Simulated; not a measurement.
# Al3Cu: energies, forces and stress near the listed structure

How do energy, forces, pressure and gap of Al3Cu change under further strains and shifts, swapped elements, distortions that keep the symmetry, other functionals? Each case is one self-consistent run.

Method: DFT PBEsol, scalar-relativistic, plane waves, PAW.

## Step 1: The system as given

It takes space group P4/mmm (No. 123, tetragonal). Conventional cell: a = 2.778 Å, b = 2.778 Å, c = 7.513 Å, α = 90.00°, β = 90.00°, γ = 90.00°. Al (site symmetry 4/mmm) is surrounded by 12 Al at 2.78 to 2.85 Å. Al (site symmetry 4mm) has 4 Cu at 2.60 Å and 8 Al at 2.78 to 2.85 Å as nearest neighbours. Cu (site symmetry 4/mmm) has 8 Al at 2.60 Å and 4 Cu at 2.78 Å as nearest neighbours.

Structure file:

```xyz
4
Lattice="2.7784 0.0000 0.0000 0.0000 2.7784 0.0000 0.0000 0.0000 7.5134" Properties=species:S:1:pos:R:3 pbc="T T T"
Al    0.0000    0.0000    3.7567
Al    1.3892    1.3892    1.6989
Al    1.3892    1.3892    5.8145
Cu    0.0000    0.0000    0.0000
```

The structure comes from the Materials Project (structure only).

## Step 2: Substitution of an element, cell strained: Cu → Fe, first probe

The change: Fe takes all sites of Cu, and lengths are scaled by 1.000 as a first guess of the size; strain xx, yy, zz, yz, xz, xy = +3.3, +3.3, +3.3, +0.0, +0.0, +0.0 %.

input.yaml

```yaml
crystal:
  lattice:
    - [2.8714264432, 0.0, 0.0]
    - [0.0, 2.8714264432, 0.0]
    - [0.0, 0.0, 7.7649521562]
  atoms:
    - { symbol: Al, position: [0.0, 0.0, 0.5] }
    - { symbol: Al, position: [0.5, 0.5, 0.22611551] }
    - { symbol: Al, position: [0.5, 0.5, 0.77388449] }
    - { symbol: Fe, position: [0.0, 0.0, 0.0], spin: 4.0 }
basis:
  ecutwfc: 420
kpoints:
  mp_grid: { grid: [6, 6, 4] }
hamiltonian:
  xc: pbesol
scf:
  occupations: { method: gaussian, width: 0.1 }
  lower_state_search: "off"
output:
  forces: true
  stress: true
  eigenvalues: true
  populations: true
magnetization:
  spin_polarized: true
```

Command:

```bash
> dft run input.yaml --threads 1 --pin off --max-ram 1331MiB --backend cpu --events-out ev --progress --plain --runs-dir out
```

## Step 3: One element swapped, cell strained: Cu → Fe

input.yaml: that of step 2 with these lines changed.

```diff
@@ -9,3 +9,3 @@
     - { symbol: Al, position: [0.5, 0.5, 0.77388449] }
-    - { symbol: Fe, position: [0.0, 0.0, 0.0], spin: 4.0 }
+    - { symbol: Fe, position: [0.0, 0.0, 0.0], spin: 2.06 }
 basis:
@@ -13,3 +13,3 @@
 kpoints:
-  mp_grid: { grid: [6, 6, 4] }
+  mp_grid: { grid: [14, 14, 6] }
 hamiltonian:
@@ -18,3 +18,2 @@
   occupations: { method: gaussian, width: 0.1 }
-  lower_state_search: "off"
 output:
```

## Step 4: A distortion that keeps the symmetry

input.yaml

```yaml
crystal:
  lattice:
    - [2.779238951, 0.0, 0.0]
    - [0.0, 2.779238951, 0.0]
    - [0.0, 0.0, 6.8394511241]
  atoms:
    - { symbol: Al, position: [0.0, 0.0, 0.5] }
    - { symbol: Al, position: [0.5, 0.5, 0.2148219844] }
    - { symbol: Al, position: [0.5, 0.5, 0.7851780156] }
    - { symbol: Cu, position: [0.0, 0.0, 0.0] }
basis:
  ecutwfc: 420
kpoints:
  mp_grid: { grid: [16, 16, 6] }
hamiltonian:
  xc: pbesol
scf:
  occupations: { method: gaussian, width: 0.1 }
output:
  forces: true
  stress: true
  eigenvalues: true
```

## Step 5: A distortion that keeps the symmetry

input.yaml

```yaml
crystal:
  lattice:
    - [2.7760993529, 0.0, 0.0]
    - [0.0, 2.7760993529, 0.0]
    - [0.0, 0.0, 7.6198683363]
  atoms:
    - { symbol: Al, position: [0.0, 0.0, 0.5] }
    - { symbol: Al, position: [0.5, 0.5, 0.2449380527] }
    - { symbol: Al, position: [0.5, 0.5, 0.7550619473] }
    - { symbol: Cu, position: [0.0, 0.0, 0.0] }
basis:
  ecutwfc: 420
kpoints:
  mp_grid: { grid: [16, 16, 6] }
hamiltonian:
  xc: pbesol
scf:
  occupations: { method: gaussian, width: 0.1 }
output:
  forces: true
  stress: true
  eigenvalues: true
```

## Step 6: Functional and cell changed: PBE

input.yaml

```yaml
crystal:
  lattice:
    - [2.88106751, 0.0, 0.0]
    - [0.0, 2.88106751, 0.0]
    - [0.0, 0.0, 7.791023666]
  atoms:
    - { symbol: Al, position: [0.0, 0.0, 0.5] }
    - { symbol: Al, position: [0.5, 0.5, 0.22611551] }
    - { symbol: Al, position: [0.5, 0.5, 0.77388449] }
    - { symbol: Cu, position: [0.0, 0.0, 0.0] }
basis:
  ecutwfc: 420
kpoints:
  mp_grid: { grid: [16, 16, 6] }
hamiltonian:
  xc: pbe
scf:
  occupations: { method: gaussian, width: 0.1 }
output:
  forces: true
  stress: true
  eigenvalues: true
```

## Step 7: A change within a subgroup

input.yaml

```yaml
crystal:
  lattice:
    - [2.9065454878, -0.1087190045, 0.0919930038]
    - [-0.1087190045, 2.9065454878, -0.0919930038]
    - [0.2487687869, -0.2487687869, 7.4091173707]
  atoms:
    - { symbol: Al, position: [0.0, 0.0, 0.5] }
    - { symbol: Al, position: [0.5022338596, 0.4977661404, 0.2205909141] }
    - { symbol: Al, position: [0.4977661404, 0.5022338596, 0.7794090859] }
    - { symbol: Cu, position: [0.0, 0.0, 0.0] }
basis:
  ecutwfc: 420
kpoints:
  mp_grid: { grid: [12, 12, 6] }
hamiltonian:
  xc: pbesol
scf:
  occupations: { method: gaussian, width: 0.1 }
output:
  forces: true
  stress: true
  eigenvalues: true
```

Q: Predict the outcome of this session. Wanted: for each run, case; energy; pressure; largest force.

As calculated:

| step | case | energy (meV/atom) | pressure (GPa) | largest force (eV/Å) | gap on the mesh (eV) |
| --- | --- | --- | --- | --- | --- |
| 3 | one element swapped, cell strained: Cu → Fe | n/a | -11.9 | 0.59 | 0.00 |
| 4 | a distortion that keeps the symmetry | +0.0 | 14.8 | 0.74 | 0.00 |
| 5 | a distortion that keeps the symmetry | -51.6 | -0.4 | 0.95 | 0.00 |
| 6 | functional and cell changed: PBE | n/a | -5.8 | 0.20 | 0.00 |
| 7 | a change within a subgroup | -48.7* | -4.4 | 0.12 | 0.00 |

Energies are counted from step 4, with the smearing taken to zero; a star marks another k mesh, which can shift energies by itself, so starred rows don't rank against the others. Other atoms or functionals have another zero of energy (n/a). A gap of 0.00 means none on the mesh at this level.

In words: Among the distorted cells of the listed formula and level the largest force, 0.95 eV/Å, comes in step 5, shared by 2 atoms. The distorted cells of the listed formula and level show no gap on the mesh.

Wall times with 4 atoms in the input: PBE single point, 11 s; PBEsol single point (5 runs), 8.8 to 40 s each. They ran on one thread (processor not recorded). This isn't a like-for-like benchmark. The program was a development build.
